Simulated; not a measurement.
# CH4Se (SMILES C[SeH]) at 6 levels

We compute a comparison of 6 runs (r2SCAN/6-31G, B3LYP/6-31G*, PBE/def2-SVP, B2PLYP/def2-TZVP, MP2/6-31G**) of CH4Se. 

The calculation is run with an electronic-structure code.

4 further runs of the same task are left out: 4 set aside as unsound or not needed.

## Step 1: The system as given

CH4Se has 6 atoms, charge 0, and is taken as a singlet. As SMILES, `C[SeH]`. The coordinates come from a PBE0-D4/def2-TZVP relaxation.

Bond lengths: C1–Se2 1.949 Å, C1–H3 1.087 Å, C1–H4 1.089 Å, C1–H5 1.088 Å, Se2–H6 1.468 Å. Angles: C1–Se2–H6 95.4°, Se2–C1–H3 110.6°, Se2–C1–H4 106.0°, Se2–C1–H5 110.6°, H3–C1–H4 109.3°, H3–C1–H5 110.9°, H4–C1–H5 109.3°.

## Step 2: Energy and forces at r2SCAN/6-31G (run 1)

molecule.yaml

```yaml
crystal:
  periodic: [false, false, false]
  atoms:
    - symbol: C
      position_ang: [-0.134400, -0.353500, -0.393800]
    - symbol: Se
      position_ang: [0.854300, 0.256800, 1.170700]
    - symbol: H
      position_ang: [-1.197900, -0.413200, -0.174800]
    - symbol: H
      position_ang: [0.243900, -1.350000, -0.617200]
    - symbol: H
      position_ang: [0.051300, 0.300400, -1.242700]
    - symbol: H
      position_ang: [0.182800, 1.559600, 1.257800]
basis:
  gaussian: {orbitals: 6-31G-spherical.json}
hamiltonian: {xc: {name: r2SCAN}}
accuracy: high
output: {forces: true, orbitals: {seedname: orbitals}}
```

The basis set 6-31G is read from a file made from the Basis Set Exchange's data (not shown).

Started as:

```console
$ dft run molecule.yaml --threads 1 --pin off --max-ram 2610MiB --events-out events.jsonl --progress --plain --runs-dir runs
```

What it wrote:

```text
Warning: RAYON_NUM_THREADS=1 ignored (pool sized by the plan → 1); use --threads N
Functional definition: r2SCAN
  name "r2SCAN"
  parameter k0 = 0.174
  parameter k1 = 0.065
  parameter a1 = 4.9479
  exchange = r2scan_x(k0 = k0, k1 = k1, a1 = a1)
  correlation = r2scan_c
917 factors; integrals over basis functions are off by at most 4.8e-9 eV
mean field evaluation 1: about -66436.7468 eV, gradient 3.5e1 eV
mean field evaluation 2: about -66433.7468 eV, gradient 4.6e1 eV
mean field evaluation 4: about -66439.7949 eV, gradient 1.4e0 eV
mean field evaluation 8: about -66439.7839 eV, gradient 9.5e-3 eV
mean field evaluation 16: about -66439.7839 eV, gradient 3.3e-7 eV
mean field -66439.78388783 eV, -2441.6170233747 hartree, gradient 2.7e-8 eV, S^2 0.000000; 0 other end points of the search recorded, 0 dependent functions left out
the calculation of the forces begins
reference -66439.78388831 eV, -2441.6170233926 hartree; 22, 22 occupied and 22, 22 virtual orbitals, 917 factors
Total energy: -66439.78388831 eV, -2441.6170233926 hartree
Atom 0 at    -0.134400    -0.353500    -0.393800 Å, force    -0.285816    -0.163425    -0.447030 eV/Å
Atom 1 at     0.854300     0.256800     1.170700 Å, force     0.657078    -0.156344     0.663731 eV/Å
Atom 2 at    -1.197900    -0.413200    -0.174800 Å, force    -0.136007    -0.028695    -0.037802 eV/Å
Atom 3 at     0.243900    -1.350000    -0.617200 Å, force     0.002806    -0.095056    -0.060013 eV/Å
Atom 4 at     0.051300     0.300400    -1.242700 Å, force    -0.019778     0.036931    -0.135667 eV/Å
Atom 5 at     0.182800     1.559600     1.257800 Å, force    -0.218283     0.406590     0.016780 eV/Å
Dipole moment:    -0.258268     0.050653    -0.268018 e Å
```

It took 5.4 s on 1 thread of Arm Neoverse V2, shared host.

## Step 3: Energy and forces at B3LYP/6-31G(d) (spherical functions) (run 2)

job.yaml

```yaml
crystal:
  periodic: [false, false, false]
  atoms:
    - symbol: C
      position_ang: [-0.134400, -0.353500, -0.393800]
    - symbol: Se
      position_ang: [0.854300, 0.256800, 1.170700]
    - symbol: H
      position_ang: [-1.197900, -0.413200, -0.174800]
    - symbol: H
      position_ang: [0.243900, -1.350000, -0.617200]
    - symbol: H
      position_ang: [0.051300, 0.300400, -1.242700]
    - symbol: H
      position_ang: [0.182800, 1.559600, 1.257800]
basis:
  gaussian: {orbitals: 6-31G_st_-spherical.json}
magnetization: {spin_polarized: false}
hamiltonian: {xc: {name: B3LYP}}
accuracy: high
output: {forces: true, orbitals: {seedname: orbitals}}
```

The basis set 6-31G* is read from a file made from the Basis Set Exchange's data (not shown).

Started as:

```console
$ dft run job.yaml --threads 1 --pin off --max-ram 2610MiB --events-out events.jsonl --progress --plain --runs-dir runs
```

What it wrote:

```text
Warning: RAYON_NUM_THREADS=1 ignored (pool sized by the plan → 1); use --threads N
Functional definition: B3LYP
  name "B3LYP"
  parameter a0 = 0.2
  parameter ax = 0.72
  parameter ac = 0.81
  exchange = (1 - a0 - ax)*slater_x + ax*b88_x + a0*exact_x
  correlation = (1 - ac)*vwn_rpa_c + ac*lyp_c
1128 factors; integrals over basis functions are off by at most 4.4e-9 eV
mean field evaluation 1: about -66441.7046 eV, gradient 3.4e1 eV
mean field evaluation 2: about -66439.7104 eV, gradient 4.2e1 eV
mean field evaluation 4: about -66444.5017 eV, gradient 8.9e-1 eV
mean field evaluation 8: about -66444.6140 eV, gradient 8.6e-2 eV
mean field evaluation 16: about -66444.6140 eV, gradient 8.5e-7 eV
mean field -66444.61403100 eV, -2441.7945278622 hartree, gradient 7.9e-9 eV, S^2 0.000000; 0 other end points of the search recorded, 0 dependent functions left out
the calculation of the forces begins
reference -66444.61406047 eV, -2441.7945289454 hartree; 22, 22 occupied and 32, 32 virtual orbitals, 1128 factors
Total energy: -66444.61406047 eV, -2441.7945289454 hartree
Atom 0 at    -0.134400    -0.353500    -0.393800 Å, force    -0.170748    -0.089500    -0.263017 eV/Å
Atom 1 at     0.854300     0.256800     1.170700 Å, force     0.419708    -0.110210     0.417132 eV/Å
Atom 2 at    -1.197900    -0.413200    -0.174800 Å, force    -0.117094    -0.018330    -0.018244 eV/Å
Atom 3 at     0.243900    -1.350000    -0.617200 Å, force     0.018444    -0.095111    -0.041741 eV/Å
Atom 4 at     0.051300     0.300400    -1.242700 Å, force    -0.008778     0.042799    -0.109444 eV/Å
Atom 5 at     0.182800     1.559600     1.257800 Å, force    -0.141533     0.270352     0.015313 eV/Å
Dipole moment:    -0.220457     0.017879    -0.245757 e Å
```

Wall time 3.9 s (1 thread of Arm Neoverse V2, shared host).

Runs 3 to 4 aren't shown in full; the table further down has their settings and results.

## Step 4: Energy and gradient at B2PLYP/def2-TZVP (run 5)

run.yaml

```yaml
basis:
  gaussian:
    orbitals: def2-TZVP
crystal:
  periodic: [false, false, false]
  atoms:
    - {symbol: C, position_ang: [-0.134400, -0.353500, -0.393800]}
    - {symbol: Se, position_ang: [0.854300, 0.256800, 1.170700]}
    - {symbol: H, position_ang: [-1.197900, -0.413200, -0.174800]}
    - {symbol: H, position_ang: [0.243900, -1.350000, -0.617200]}
    - {symbol: H, position_ang: [0.051300, 0.300400, -1.242700]}
    - {symbol: H, position_ang: [0.182800, 1.559600, 1.257800]}
hamiltonian:
  xc: {name: B2PLYP}
correlation:
  frozen_orbitals: {C: 1, H: 0, Se: 9}
accuracy: high
output: {forces: true, orbitals: {seedname: orbitals}}
```

Started as:

```console
$ dft run run.yaml --threads 1 --pin off --max-ram 2610MiB --events-out events.jsonl --progress --plain --runs-dir runs
```

What it wrote:

```text
Warning: RAYON_NUM_THREADS=1 ignored (pool sized by the plan → 1); use --threads N
Functional definition: B2PLYP
  name "B2PLYP"
  parameter a = 0.53
  parameter c = 0.27
  exchange = (1 - a)*b88_x + a*exact_x
  correlation = (1 - c)*lyp_c + c*(mp2_os + mp2_ss)
1759 factors; integrals over basis functions are off by at most 4.7e-9 eV
mean field evaluation 1: about -66434.4306 eV, gradient 3.1e1 eV
mean field evaluation 2: about -66434.4830 eV, gradient 3.1e1 eV
mean field evaluation 4: about -66436.6983 eV, gradient 2.4e0 eV
mean field evaluation 8: about -66436.7150 eV, gradient 1.9e-1 eV
mean field evaluation 16: about -66436.7150 eV, gradient 2.0e-5 eV
mean field -66436.71502953 eV, -2441.5042449124 hartree, gradient 1.8e-8 eV, S^2 0.000000; 0 other end points of the search recorded, 0 dependent functions left out
10 core orbitals not correlated: weight in the atoms' cores, before any rotation towards them, 1.000 or more for the frozen orbitals, at most 0.000 for the correlated occupied ones
reference -66436.71505115 eV, -2441.5042457068 hartree; 12, 12 occupied and 81, 81 virtual orbitals, 1759 factors
second order -14.69772436 eV of doubles, -0.00000000 eV of singles
the calculation of the forces begins
Total energy: -66440.68343672 eV, -2441.6500811869 hartree
Atom 0 at    -0.134400    -0.353500    -0.393800 Å, force    -0.110808    -0.083778    -0.188953 eV/Å
Atom 1 at     0.854300     0.256800     1.170700 Å, force     0.069197     0.113363     0.156982 eV/Å
Atom 2 at    -1.197900    -0.413200    -0.174800 Å, force     0.065778     0.005468    -0.027737 eV/Å
Atom 3 at     0.243900    -1.350000    -0.617200 Å, force    -0.028054     0.058599     0.006574 eV/Å
Atom 4 at     0.051300     0.300400    -1.242700 Å, force    -0.024789    -0.046995     0.051037 eV/Å
Atom 5 at     0.182800     1.559600     1.257800 Å, force     0.028675    -0.046658     0.002098 eV/Å
Dipole moment:    -0.194571     0.003534    -0.225096 e Å
```

It took 20 s on 1 thread of Arm Neoverse V2, shared host; peak memory 0.36 GiB.

## Step 5: Energy and forces at MP2/6-31G(d,p) (spherical functions) (run 6)

molecule.yaml

```yaml
crystal:
  periodic: [false, false, false]
  atoms:
    - {symbol: C, position_ang: [-0.134400, -0.353500, -0.393800]}
    - {symbol: Se, position_ang: [0.854300, 0.256800, 1.170700]}
    - {symbol: H, position_ang: [-1.197900, -0.413200, -0.174800]}
    - {symbol: H, position_ang: [0.243900, -1.350000, -0.617200]}
    - {symbol: H, position_ang: [0.051300, 0.300400, -1.242700]}
    - {symbol: H, position_ang: [0.182800, 1.559600, 1.257800]}
basis:
  gaussian:
    orbitals: 6-31G_st__st_-spherical.json
magnetization:
  spin_polarized: false
  initial_magnetization: 0
correlation:
  method: mp2
  frozen_orbitals: {C: 1, H: 0, Se: 9}
accuracy: high
output: {forces: true, orbitals: {seedname: orbitals}}
```

The basis set 6-31G** is read from a file made from the Basis Set Exchange's data (not shown).

Started as:

```console
$ dft run molecule.yaml --threads 1 --pin off --max-ram 2610MiB --events-out events.jsonl --progress --plain --runs-dir runs
```

What it wrote:

```text
Warning: RAYON_NUM_THREADS=1 ignored (pool sized by the plan → 1); use --threads N
Functional definition: HF
  name "HF"
  exchange = exact_x
  correlation = 0
1414 factors; integrals over basis functions are off by at most 4.9e-9 eV
mean field evaluation 1: about -66387.7339 eV, gradient 1.4e1 eV
mean field evaluation 2: about -66387.7584 eV, gradient 1.4e1 eV
mean field evaluation 4: about -66388.4682 eV, gradient 1.5e0 eV
mean field evaluation 8: about -66388.4766 eV, gradient 4.9e-4 eV
mean field -66388.47663131 eV, -2439.7315164750 hartree, gradient 1.7e-8 eV, S^2 0.000000; 0 other end points of the search recorded, 0 dependent functions left out
10 core orbitals not correlated: weight in the atoms' cores, before any rotation towards them, 1.000 or more for the frozen orbitals, at most 0.000 for the correlated occupied ones
reference -66388.47663131 eV, -2439.7315164750 hartree; 12, 12 occupied and 44, 44 virtual orbitals, 1414 factors
second order -11.20882078 eV of doubles, -0.00000000 eV of singles
the calculation of the forces begins
Total energy: -66399.68545210 eV, -2440.1434330412 hartree
Atom 0 at    -0.134400    -0.353500    -0.393800 Å, force    -0.088279    -0.058031    -0.145642 eV/Å
Atom 1 at     0.854300     0.256800     1.170700 Å, force    -0.062230     0.341417     0.156029 eV/Å
Atom 2 at    -1.197900    -0.413200    -0.174800 Å, force     0.083208     0.002941    -0.041921 eV/Å
Atom 3 at     0.243900    -1.350000    -0.617200 Å, force    -0.043972     0.086926     0.006901 eV/Å
Atom 4 at     0.051300     0.300400    -1.242700 Å, force    -0.034741    -0.065213     0.060358 eV/Å
Atom 5 at     0.182800     1.559600     1.257800 Å, force     0.146014    -0.308039    -0.035725 eV/Å
Dipole moment:    -0.228209     0.031169    -0.245927 e Å
```

Run time: 3.3 s. Hardware: 1 thread of Arm Neoverse V2, shared host.

## Step 6: Overview of the runs

```csv
run,level,Cartesian functions,frozen core orbitals,energy (Eh),dipole moment (D),HOMO energy (eV),LUMO energy (eV),wall time
1,r2SCAN/6-31G,no,–,-2441.617023,1.80,-5.50,-0.06,5.4 s
2,B3LYP/6-31G* (spherical functions),no,–,-2441.794529,1.59,-6.10,0.30,3.9 s
3,B3LYP/6-31G* (Cartesian functions),yes,–,-2441.802642,1.59,-6.10,0.29,3.9 s
4,PBE/def2-SVP,no,–,-2441.310100,1.34,-5.09,-0.41,3.3 s
5,B2PLYP/def2-TZVP,no,10,-2441.650081,1.43,-7.45,1.21,20 s
6,MP2/6-31G** (spherical functions),no,10,-2440.143433,1.62,-9.07,4.00,3.3 s
```

## Step 7: What came out

| quantity | value |
| --- | --- |
| run 6: total energy | -2440.14343 Eh |
| run 6: dipole moment (correlated density) | 1.62 D |
| run 6: HOMO energy (Hartree–Fock orbitals) | -9.07 eV |
| run 6: LUMO energy (Hartree–Fock orbitals) | 4.00 eV |
| run 6: HOMO–LUMO gap (Hartree–Fock orbitals) | 13.06 eV |
| run 6: correlation energy (10 core orbitals frozen) | -411.9 mEh |
| run 6: largest force on an atom | 0.381 eV/Å |

In words: The dipole moment (its size) runs from 1.34 D (PBE/def2-SVP) to 1.80 D (r2SCAN/6-31G). The two ends differ in method and basis. Over runs 1, 2, 3, 4, 5 the HOMO–LUMO gap runs from 4.69 eV (PBE/def2-SVP) to 8.66 eV (B2PLYP/def2-TZVP). A double hybrid's value is that of its SCF part. Totals of different functionals can't be ranked against each other. All runs together took 40 s, the longest 20 s.
